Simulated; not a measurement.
# CsGe3Cl: the cost of one run

Program: an electronic-structure code. Level of theory: DFT PBE, scalar-relativistic, plane waves, PAW. These are calculated values, not measurements.

## (1) The starting structure

It takes space group P4mm (No. 99, tetragonal). The conventional cell has a = 4.709 Å, b = 4.709 Å, c = 5.084 Å, α = 90.00°, β = 90.00°, γ = 90.00°. Cs (site symmetry 4mm) is surrounded by 5 Ge at 2.34 to 2.38 Å. Ge (site symmetry 2mm) has 2 Cs at 2.38 Å and 2 Cl at 2.97 Å in its first shell of neighbours. Ge (site symmetry 4mm) is surrounded by 2 Cs at 2.34 to 2.74 Å and 4 Ge at 3.34 Å and 4 Cl at 3.38 Å. Cl (site symmetry 4mm) is surrounded by 8 Ge at 2.97 to 3.38 Å.

As a file:

```
Cs Ge Cl
1.0
     4.70885    0.00000    0.00000
     0.00000    4.70885    0.00000
     0.00000    0.00000    5.08357
Cs Ge Cl
1 3 1
Direct
  0.50000 0.50000 0.62281
  0.50000 0.00000 0.69608
  0.50000 0.50000 0.16257
  0.00000 0.50000 0.69608
  0.00000 0.00000 0.05096
```

The cell is invented: species swapped into a database cell of CoBiO3 (P4mm, No. 99), with Cs on the Co sites, Cl on the Bi sites and Ge on the O sites. The dimensions are guesses.

## (2) Probe: one point on a coarse mesh

The input, input.yaml:

```yaml
crystal:
  lattice:
    - [4.70884589, 0.0, 0.0]
    - [0.0, 4.70884589, 0.0]
    - [0.0, 0.0, 5.08357193]
  atoms:
    - { symbol: Cs, position: [0.5, 0.5, 0.62280655] }
    - { symbol: Ge, position: [0.5, 0.0, 0.69608486] }
    - { symbol: Ge, position: [0.5, 0.5, 0.16257231] }
    - { symbol: Ge, position: [0.0, 0.5, 0.69608486] }
    - { symbol: Cl, position: [0.0, 0.0, 0.05095533] }
basis:
  ecutwfc: 420
kpoints:
  mp_grid: { grid: [4, 4, 4] }
hamiltonian:
  xc: pbe
scf:
  occupations: { method: gaussian, width: 0.1 }
  lower_state_search: "off"
output:
  forces: true
  stress: true
  eigenvalues: true
```

Started as:

```sh
dft run input.yaml --threads 1 --pin off --max-ram 2560MiB --backend cpu --events-out ev --progress --plain --runs-dir out
```

**Question.** How long does this run take on 1 thread of AMD EPYC 9R14 (Zen 4), shared host, and how much memory does it need?

About 4 s, with a peak of 0.41 GiB.
